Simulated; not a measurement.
# CH5AlO2: the cost of one run

The runs use an electronic-structure code, Gaussian basis; PBE0-D4/def2-TZVP structures, single points in def2-TZVPP, no counterpoise correction.

Levels: SPW92, PBE-D4, BLYP-D4, r2SCAN-D4, B97M-V, PBE0-D4, B3LYP-D4, r2SCAN0-D4, BHLYP-D4, CAM-B3LYP-D4, wB97X-V, wB97M-V, B2PLYP, PBE-QIDH, RPA on PBE, Hartree-Fock, MP2, CCSD, CCSD(T).

Cores are frozen in the correlated methods. B3LYP uses VWN-RPA correlation. B2PLYP carries no dispersion term here.

94 further runs of the same task are left out: 94 set aside as unsound or not needed.

## (1) Starting geometry

The complex: 11 atoms, charge 0, spin multiplicity 1.

Atoms are counted from 1 here; the program's logs count them from 0.

Bond lengths: Al1–O3 1.700 Å, Al1–O4 1.701 Å, Al1–C6 1.933 Å, H2–H5 0.751 Å, O3–H7 0.954 Å, O4–H8 0.954 Å, C6–H9 1.093 Å, C6–H10 1.093 Å, C6–H11 1.094 Å. Angles: O3–Al1–O4 122.4°, O3–Al1–C6 118.7°, O4–Al1–C6 118.7°, Al1–O3–H7 125.3°, Al1–O4–H8 125.3°, Al1–C6–H9 111.4°, Al1–C6–H10 111.4°, Al1–C6–H11 111.0°, H9–C6–H10 108.5°, H9–C6–H11 107.2°, H10–C6–H11 107.2°.

As a file:

| atom | x (Å) | y (Å) | z (Å) |
| --- | --- | --- | --- |
| Al1 | -0.4395 | 0.2916 | 0.0268 |
| H2 | 2.0542 | 0.5783 | -0.4703 |
| O3 | -0.6205 | 1.1281 | -1.4426 |
| O4 | -0.4661 | 1.0810 | 1.5328 |
| H5 | 2.0907 | 0.5711 | 0.2794 |
| C6 | -0.3423 | -1.6391 | -0.0089 |
| H7 | -0.7249 | 2.0728 | -1.5297 |
| H8 | -0.5611 | 2.0222 | 1.6599 |
| H9 | 0.2244 | -2.0255 | 0.8417 |
| H10 | 0.1263 | -1.9977 | -0.9286 |
| H11 | -1.3411 | -2.0830 | 0.0395 |

Its parts: CH₅AlO₂ holds atoms 1, 3, 4, 6, 7, 8, 9, 10, 11; H₂ holds atoms 2, 5. Each part counts its atoms afresh in its own runs.

## (2) Relaxing CH₅AlO₂ alone

File relax-a/in.yaml:

```yaml
crystal:
  periodic: [false, false, false]
  atoms:
    - {symbol: Al, position_ang: [-0.439479, 0.291636, 0.026792]}
    - {symbol: O, position_ang: [-0.620478, 1.128111, -1.442554]}
    - {symbol: O, position_ang: [-0.466142, 1.080996, 1.532781]}
    - {symbol: C, position_ang: [-0.342251, -1.639061, -0.008950]}
    - {symbol: H, position_ang: [-0.724923, 2.072793, -1.529749]}
    - {symbol: H, position_ang: [-0.561101, 2.022151, 1.659930]}
    - {symbol: H, position_ang: [0.224388, -2.025467, 0.841716]}
    - {symbol: H, position_ang: [0.126344, -1.997723, -0.928608]}
    - {symbol: H, position_ang: [-1.341123, -2.083004, 0.039543]}
basis:
  gaussian: {orbitals: def2-TZVP}
hamiltonian: {xc: pbe0, dispersion: d4}
relax: {f_tol: 0.005, max_steps: 200}
```

The run is started by

```bash
dft run in.yaml --threads 4 --pin off --events-out ev --progress --plain --max-ram 9574MiB
```

**Question.** How long does this run take on 4 threads of Arm Neoverse V1, shared host?

About 11 s.
